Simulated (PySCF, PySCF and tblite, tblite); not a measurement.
# C₇H₈O₂: a path driven as a shift of bonds, and NMR exchange, part 2 of 2

PySCF and tblite. Atoms count from 0. The steps go on from the part before.

### 12 Shieldings, end: PBE0/pcSseg-1

The job: settings as JSON, then the geometry in Å.

```
{"job": {"kind": "nmr", "xc": "PBE0", "basis": "pcSseg-1", "pop": false}, "charge": 0, "multiplicity": 1}
C     -2.546035    -0.191500    -0.203990
C     -1.237072    -0.356435     0.584059
C     -0.146472    -1.076341    -0.163151
C      0.950230    -0.287511    -0.180320
O      2.116080    -0.690515    -0.799054
C      3.246431     0.041411    -0.835867
O      3.429326     1.124412    -0.358169
C      0.692612     0.981921     0.524804
C     -0.581706     0.947280     0.968362
H     -2.972448    -1.171984    -0.467112
H     -2.366950     0.367320    -1.135309
H     -3.294845     0.356427     0.389253
H     -0.237258    -2.063635    -0.613454
H      4.004788    -0.541169    -1.398745
H      1.422172     1.776772     0.646609
H     -1.461645    -0.917300     1.515069
H     -1.091679     1.734600     1.525227
```

Log:

```text
coarse grid: 14736 points
cycle   1  E = -421.2109187538  dE =  1.544e+00  |g| = 8.851e-01  |ddm| = 3.807e+00
cycle   2  E = -420.8595614714  dE =  3.514e-01  |g| = 1.626e+00  |ddm| = 1.562e+00
cycle   3  E = -421.3497332928  dE = -4.902e-01  |g| = 2.892e-01  |ddm| = 1.147e+00
cycle   4  E = -421.3648088227  dE = -1.508e-02  |g| = 8.383e-02  |ddm| = 2.446e-01
cycle   5  E = -421.3658917641  dE = -1.083e-03  |g| = 2.418e-02  |ddm| = 5.638e-02
cycle   6  E = -421.3660180781  dE = -1.263e-04  |g| = 5.367e-03  |ddm| = 2.178e-02
cycle   7  E = -421.3660242887  dE = -6.211e-06  |g| = 1.310e-03  |ddm| = 5.894e-03
final grid: 143848 points
cycle   8  E = -421.4414218530  dE = -2.172e-05  |g| = 1.347e-02  |ddm| = 3.537e-02
cycle   9  E = -421.4413778307  dE =  4.402e-05  |g| = 2.065e-02  |ddm| = 2.226e-02
cycle  10  E = -421.4414558612  dE = -7.803e-05  |g| = 2.431e-03  |ddm| = 1.335e-02
cycle  11  E = -421.4414569787  dE = -1.117e-06  |g| = 4.464e-04  |ddm| = 1.724e-03
cycle  12  E = -421.4414570106  dE = -3.185e-08  |g| = 1.637e-04  |ddm| = 3.995e-04
cycle  13  E = -421.4414570159  dE = -5.341e-09  |g| = 3.739e-05  |ddm| = 1.441e-04
cycle  14  E = -421.4414570161  dE = -2.303e-10  |g| = 1.937e-05  |ddm| = 4.239e-05
converged SCF energy = -421.4414570161

GIAO shielding tensors (ppm)
atom      isotropic    diamagn.    paramagn.     s11        s22        s33       span
  0 C      168.161     245.432     -77.271    159.565    161.285    183.632     24.067
  1 C      138.144     248.886    -110.743    126.327    143.547    144.557     18.230
  2 C       58.315     255.219    -196.904    -19.258     51.824    142.378    161.636
  3 C       23.418     258.208    -234.790    -69.755     55.956     84.052    153.807
  4 O       82.434     400.287    -317.853    -96.807    126.121    217.989    314.795
  5 C       23.862     241.935    -218.073    -84.449     68.641     87.395    171.845
  6 O     -120.046     402.443    -522.489   -405.820   -236.782    282.465    688.285
  7 C       47.319     255.372    -208.052    -56.222     58.434    139.746    195.968
  8 C       33.332     257.387    -224.055    -74.426     29.000    145.423    219.849
  9 H       29.764      28.478       1.286     25.092     27.699     36.500     11.408
 10 H       30.705      29.423       1.282     26.394     28.793     36.928     10.533
 11 H       29.766      28.276       1.489     25.151     27.541     36.606     11.455
 12 H       25.237      32.887      -7.650     23.117     25.391     27.203      4.086
 13 H       23.448      23.950      -0.502     18.687     23.895     27.763      9.076
 14 H       23.400      32.829      -9.428     19.453     22.530     28.218      8.765
 15 H       28.214      30.314      -2.100     24.317     25.355     34.970     10.653
 16 H       24.629      32.507      -7.878     22.986     24.486     26.416      3.430
```

Run time: 48 s. Hardware: 1 thread of Arm Neoverse N1, shared host; peak memory 0.88 GiB.

In short: HOMO -6.45 eV, LUMO -0.96 eV; dipole 2.11 D.

### 13 The path in numbers

The job: settings as JSON, then the geometry in Å.

```
{"job": {"smiles": "CC1=CC(OC=O)=CC1", "charge": 0, "mult": 1, "motion": "shift", "what": "ring whizzing, 1,2-shift on cyclopentadiene", "atoms": [15, 8, 1], "drives": [{"terms": [["d", [15, 8], 1], ["d", [15, 1], -1]], "neg": true, "n": 14}], "study": "path", "level": {"kind": "nmr", "xc": "PBE0", "basis": "pcSseg-1"}, "fields": [60, 270, 900], "first": 3, "seed": 112, "refine": {"xc": "B3LYP", "basis": "def2-SVP"}, "kind": "path"}, "charge": 0, "multiplicity": 1}
C     -2.714334    -0.498306    -0.032151
C     -1.258104    -0.203022     0.007826
C     -0.262468    -0.828317    -0.637980
C      0.996161    -0.191137    -0.293376
O      2.162521    -0.679664    -0.850926
C      3.342827    -0.148441    -0.583873
O      3.596303     0.776100     0.129991
C      0.785716     0.823914     0.560842
C     -0.680755     0.909305     0.832541
H     -2.915855    -1.340379    -0.688576
H     -3.270068     0.367207    -0.392363
H     -3.084059    -0.735413     0.965240
H     -0.335413    -1.664441    -1.307446
H      4.102743    -0.717327    -1.150045
H      1.511824     1.481719     0.995164
H     -0.898567     0.779901     1.894445
H     -1.085469     1.880331     0.540777
```

Log:

```text
stationary points (kcal/mol above the start)
  n  kind          group   xTB      DFT    lowest mode
  0  minimum      Cs       0.00     0.00      33.9
  1  saddle       C1      30.24    27.84   -1161.8
  2  minimum      C1       5.82     5.06      10.5

GFN2-xTB energies: T/K, barrier G, reaction G (kcal/mol), k forward, k back (1/s)
 150.00    27.80     6.08   1.96e-28   7.18e-20
 200.00    27.80     6.06   3.48e-18   7.37e-12
 250.00    27.81     6.05   5.08e-12   4.93e-07
 298.15    27.83     6.04   4.96e-08   0.000661
 350.00    27.85     6.03    5.9e-05      0.171
 400.00    27.89     6.02    0.00969       9.38
 500.00    27.96     5.99       12.5    2.6e+03

B3LYP-D3(BJ)/def2-SVP energies: T/K, barrier G, reaction G (kcal/mol), k forward, k back (1/s)
 150.00    26.64     5.14   9.65e-27   1.47e-19
 200.00    26.64     5.12   6.48e-17   1.26e-11
 250.00    26.65     5.10   5.26e-11   7.58e-07
 298.15    26.67     5.09   3.53e-07   0.000948
 350.00    26.69     5.08   0.000314      0.233
 400.00    26.72     5.07     0.0418       12.3
 500.00    26.80     5.04       40.2   3.23e+03

PBE0/pcSseg-1 + D3(BJ) energies: T/K, barrier G, reaction G (kcal/mol), k forward, k back (1/s)
 150.00    25.40     5.33   6.16e-25    1.8e-17
 200.00    25.40     5.31   1.46e-15   4.65e-10
 250.00    25.41     5.30   6.37e-10   1.36e-05
 298.15    25.43     5.28   2.85e-06     0.0107
 350.00    25.45     5.27    0.00186       1.83
 400.00    25.48     5.26      0.199       74.5
 500.00    25.56     5.24        140   1.37e+04
```

Barriers by level (kcal/mol; entropies in cal/(mol K)). Zero-point and thermal terms come from xTB in every row. ΔG‡ leaves symmetry out; the rate counts equivalent paths (a factor of 2); effective ΔG‡, where given, is the barrier that would give that rate by Eyring's equation alone:

| level | ΔE‡ | with zero-point | ΔH‡ | ΔS‡ | ΔG‡ (298 K) | ΔE of reaction | k at 298 K (1/s) | effective ΔG‡ |
| --- | --- | --- | --- | --- | --- | --- | --- | --- |
| GFN2-xTB | 30.24 | 27.83 | 27.62 | -0.7 | 27.83 | 5.82 | 5e-08 | 27.42 |
| B3LYP-D3(BJ)/def2-SVP | 29.07 | 26.67 | 26.45 | -0.7 | 26.67 | 4.87 | 3.5e-07 | 26.26 |
| PBE0/pcSseg-1 + D3(BJ) | 27.84 | 25.43 | 25.21 | -0.7 | 25.43 | 5.06 | 2.8e-06 | 25.02 |

Sites that the driver pairs across this motion, and where their lines would merge (no couplings; faster rotations or exchange between molecules can average them sooner):

```
nucleus                               sites: shielding (ppm)  proton frequency (MHz)  spread (Hz)  coalescence (K)  lines at 298 K
    13C                            C1: 30.8; C1 (end): 138.1                     900        24292        not given               –
    13C                            C8: 138.5; C8 (end): 33.3                     900        23799        not given               –
    13C                             C7: 65.1; C7 (end): 47.3                     900         4016        not given               –
     1H  H15, H16: 28.30; H15 (end): 28.21; H16 (end): 24.63                     900         3302        not given               –
    17O                         O6: -134.6; O6 (end): -120.0                     900         1778        not given               –
    13C                             C2: 51.5; C2 (end): 58.3                     900         1542        not given               –
     1H       H9, H10, H11: 29.09; H9, H10, H11 (end): 30.08                     900          885        not given               –
     1H                         H14: 24.32; H14 (end): 23.40                     900          829        not given               –
```

A dash: the driver gave no coalescence for this row (it judged the minor form too scarce).

Rows that set an atom against itself at the end compare its shielding in the two forms.

Lines of quadrupolar nuclei are broad, so their coalescence could hardly be seen.

### 14 Outcome

This closing draws on all 2 parts.

| quantity | value |
| --- | --- |
| barrier (PBE0/pcSseg-1 + D3(BJ)) | ΔE‡ 27.8, ΔG‡(298 K) 25.4 kcal/mol |
| barrier (GFN2-xTB) | ΔE‡ 30.2 kcal/mol |
| rate at 298 K | 2.8e-06 s⁻¹ |
| end of the path | 5.1 kcal/mol from the start |
| stages that failed or stayed incomplete | 1 |

DFT puts the top 27.8 kcal/mol above the start (xTB: 30.2); the rate from the DFT barrier is 2.8e-06 s⁻¹ at 298 K. An error of 1.4 kcal/mol changes that rate tenfold. The moving atom is hydrogen and the barrier is narrow, so tunnelling, which is left out, should speed the exchange.
